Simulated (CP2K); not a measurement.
# CH2BrIO2 (SMILES OC(O)(Br)I): PM6

What is the energy change on altering one bond length of CH2BrIO2 at PM6? 

The results are computed with CP2K 2026.2.

3 further runs of the same task are left out: 1 that didn't finish, 2 set aside as unsound or not needed.

## 1. The molecule

CH2BrIO2: 7 atoms, total charge 0, spin state singlet. As SMILES, `OC(O)(Br)I`. Geometry: a rough force-field guess. This is one conformer, not always the lowest.

Bond lengths: O1–C2 1.394 Å, C2–O3 1.380 Å, C2–Br4 1.881 Å, C2–I5 2.063 Å, O1–H6 0.972 Å, O3–H7 1.025 Å. Angles: O1–C2–O3 105.8°, O1–C2–Br4 112.2°, O1–C2–I5 111.4°, O3–C2–Br4 107.7°, O3–C2–I5 109.8°, Br4–C2–I5 109.7°, C2–O1–H6 103.0°, C2–O3–H7 104.2°.

## 2. A single-point energy at PM6

Input file molecule.pdb:

```
HETATM    1 O    MOL A   1      -0.670  -0.003   1.094  1.00  0.00           O
HETATM    2 C    MOL A   1      -0.055   0.106  -0.152  1.00  0.00           C
HETATM    3 O    MOL A   1       0.907  -0.883  -0.185  1.00  0.00           O
HETATM    4 Br   MOL A   1      -1.253  -0.212  -1.567  1.00  0.00          BR
HETATM    5 I    MOL A   1       0.833   1.952  -0.393  1.00  0.00           I
HETATM    6 H    MOL A   1      -1.431  -0.580   0.912  1.00  0.00           H
HETATM    7 H    MOL A   1       1.730  -0.448   0.245  1.00  0.00           H
END
```

Input file calc.inp:

```
&GLOBAL
  PROJECT_NAME calc
  RUN_TYPE ENERGY
  PRINT_LEVEL MEDIUM
&END GLOBAL

&FORCE_EVAL
  METHOD QS
  &DFT
    &QS
      METHOD PM6
      EPS_DEFAULT 1.0E-10
      &SE
        &COULOMB
          CUTOFF [angstrom] 50
          RC_RANGE [angstrom] 0
        &END COULOMB
        &EXCHANGE
          CUTOFF [angstrom] 50
          RC_RANGE [angstrom] 0
        &END EXCHANGE
      &END SE
    &END QS
    &POISSON
      PERIODIC NONE
      POISSON_SOLVER ANALYTIC
    &END POISSON
    &SCF
      SCF_GUESS ATOMIC
      EPS_SCF 1.0E-07
      MAX_SCF 80
      ADDED_MOS 8
      &DIAGONALIZATION
        ALGORITHM STANDARD
      &END DIAGONALIZATION
      &MIXING
        METHOD DIRECT_P_MIXING
        ALPHA 0.4
      &END MIXING
    &END SCF
    &PRINT
      &MOMENTS
        PERIODIC F
        REFERENCE COM
        MAX_MOMENT 1
      &END MOMENTS
      &MO ON
        ENERGIES T
        OCCUPATION_NUMBERS T
        NDIGITS 6
        &EACH
          QS_SCF 0
        &END EACH
        ADD_LAST NUMERIC
      &END MO
      &HIRSHFELD OFF
      &END HIRSHFELD
    &END PRINT
  &END DFT
  &SUBSYS
    &CELL
      ABC 11.2 10.8 10.7
      PERIODIC NONE
    &END CELL
    &TOPOLOGY
      COORD_FILE_NAME molecule.pdb
      COORD_FILE_FORMAT PDB
      CONN_FILE_FORMAT OFF
      &CENTER_COORDINATES
      &END CENTER_COORDINATES
    &END TOPOLOGY
  &END SUBSYS
&END FORCE_EVAL
```

On the command line:

```console
$ OMP_NUM_THREADS=1 cp2k.psmp -i calc.inp > calc.out 2>&1
```

The program printed:

```text
CP2K| version string:                                       CP2K version 2026.2
[...]
 GLOBAL| Method name                                                        CP2K
[...]
 GLOBAL| Run type                                                         ENERGY
[...]
                             - Atoms:                                          7
[...]
                             - Spherical basis functions:                     32
[...]
 Number of electrons:                                                         32
[...]
     1 P_Mix/Diag. 0.40E+00    0.0     0.57926193       -39.8117337719 -3.98E+01
[...]
    23 DIIS/Diag.  0.28E-07    0.0     0.00000006       -44.4192321374 -6.39E-14
  *** SCF run converged in    23 steps ***
  Core-core repulsion energy [eV]:                           2242.19342411586058
  Core Hamiltonian energy [eV]:                             -1991.50068495622941
  Two-electron integral energy [eV]:                        -2918.80303092599252
  Electronic energy [eV]:                                   -3450.90220041922566
  Total energy [eV]:                                        -1208.70877630336531
  Atomic reference energy [eV]:                              1206.40030072171112
  Heat of formation [kcal/mol]:                               -53.23471578728331
[...]
 SE_DIPOLE| Moment [Debye]         -0.20569317      -0.51627956       0.08250597
 SE_DIPOLE| Derivative [a.u.]       0.00000000       0.00000000       0.00000000
 ENERGY| Total FORCE_EVAL ( QS ) energy [hartree]            -44.419232137366642
[...]
```

Wall time 0.46 s (1 thread of Arm Neoverse N1, shared host); peak memory 0.14 GiB.

## 3. The distorted shape

Input file molecule.pdb:

```
HETATM    1 O    MOL A   1       0.091   0.574   1.275  1.00  0.00           O
HETATM    2 C    MOL A   1       0.706   0.683   0.029  1.00  0.00           C
HETATM    3 O    MOL A   1       1.668  -0.306  -0.004  1.00  0.00           O
HETATM    4 Br   MOL A   1      -0.491   0.365  -1.385  1.00  0.00          BR
HETATM    5 I    MOL A   1       1.595   2.529  -0.211  1.00  0.00           I
HETATM    6 H    MOL A   1      -1.431  -0.580   0.912  1.00  0.00           H
HETATM    7 H    MOL A   1       2.491   0.129   0.427  1.00  0.00           H
END
```

Input file molecule.inp:

```
&GLOBAL
   PROJECT_NAME molecule
   RUN_TYPE ENERGY
   PRINT_LEVEL MEDIUM
&END
&FORCE_EVAL
   METHOD Quickstep
   &DFT
      &QS
         METHOD PM6
         EPS_DEFAULT 1.0E-10
         &SE
            &COULOMB
               CUTOFF [angstrom] 50
               RC_RANGE [angstrom] 0
            &END
            &EXCHANGE
               CUTOFF [angstrom] 50
               RC_RANGE [angstrom] 0
            &END
         &END
      &END
      ! no periodic images
      &POISSON
         PERIODIC NONE
         POISSON_SOLVER ANALYTIC
      &END
      &SCF
         SCF_GUESS ATOMIC
         EPS_SCF 1.0E-07
         MAX_SCF 80
         ADDED_MOS 8
         &DIAGONALIZATION
            ALGORITHM STANDARD
         &END
         &MIXING
            METHOD DIRECT_P_MIXING
            ALPHA 0.4
         &END
      &END
      &PRINT
         &MOMENTS
            PERIODIC F
            REFERENCE COM
            MAX_MOMENT 1
         &END
         &MO ON
            ENERGIES T
            OCCUPATION_NUMBERS T
            NDIGITS 6
            &EACH
               QS_SCF 0
            &END
            ADD_LAST NUMERIC
         &END
         &HIRSHFELD OFF
         &END
      &END
   &END
   &SUBSYS
      ! vacuum box
      &CELL
         ABC 11.9 11.1 10.7
         PERIODIC NONE
      &END
      &TOPOLOGY
         COORD_FILE_NAME molecule.pdb
         COORD_FILE_FORMAT PDB
         CONN_FILE_FORMAT OFF
         &CENTER_COORDINATES
         &END
      &END
   &END
&END
```

On the command line:

```console
$ OMP_NUM_THREADS=1 cp2k.psmp -i molecule.inp > molecule.out 2>&1
```

The program printed:

```text
CP2K| version string:                                       CP2K version 2026.2
[...]
 GLOBAL| Method name                                                        CP2K
[...]
 GLOBAL| Run type                                                         ENERGY
[...]
                             - Atoms:                                          7
[...]
                             - Spherical basis functions:                     32
[...]
 Number of electrons:                                                         32
[...]
     1 P_Mix/Diag. 0.40E+00    0.0     0.91507730       -40.0734456907 -4.01E+01
[...]
    27 DIIS/Diag.  0.36E-07    0.0     0.00000005       -44.2666205318 -3.55E-14
  *** SCF run converged in    27 steps ***
  Core-core repulsion energy [eV]:                           2197.44226564142946
  Core Hamiltonian energy [eV]:                             -1996.16691013559716
  Two-electron integral energy [eV]:                        -2811.66271766054979
  Electronic energy [eV]:                                   -3401.99826896587183
  Total energy [eV]:                                        -1204.55600332444283
  Atomic reference energy [eV]:                              1206.40030072171112
  Heat of formation [kcal/mol]:                                42.53051171563648
[...]
 SE_DIPOLE| Moment [Debye]          2.86048967       1.95576257      -0.21207425
 SE_DIPOLE| Derivative [a.u.]       0.00000000       0.00000000       0.00000000
 ENERGY| Total FORCE_EVAL ( QS ) energy [hartree]            -44.266620531841042
[...]
```

Run time: 0.46 s. Hardware: 1 thread of Arm Neoverse N1, shared host; peak memory 0.14 GiB.

## 4. Results

Level: PM6.

```
                                                         quantity           value
                                        first shape: total energy    -44.41923 Eh
                                       first shape: dipole moment          0.56 D
                                         first shape: HOMO energy       -10.30 eV
                                         first shape: LUMO energy        -2.35 eV
                                       first shape: HOMO–LUMO gap         7.96 eV
                                   first shape: heat of formation  -53.2 kcal/mol
                                    distorted shape: total energy    -44.26662 Eh
                                   distorted shape: dipole moment          3.47 D
                                     distorted shape: HOMO energy        -9.83 eV
                                     distorted shape: LUMO energy        -2.69 eV
                                   distorted shape: HOMO–LUMO gap         7.14 eV
                               distorted shape: heat of formation   42.5 kcal/mol
energy change with the O1–H6 bond stretched from 0.972 to 1.944 Å        4.153 eV
```

In words: One bond (distorted shape) is far stretched, which a spin-restricted single reference describes badly. With the O1–H6 bond stretched from 0.972 to 1.944 Å the energy rises by 4.15 eV (96 kcal/mol). The first shape isn't relaxed at this level, so the change isn't measured from a minimum. A restricted reference can't describe the breaking bond well at this length.
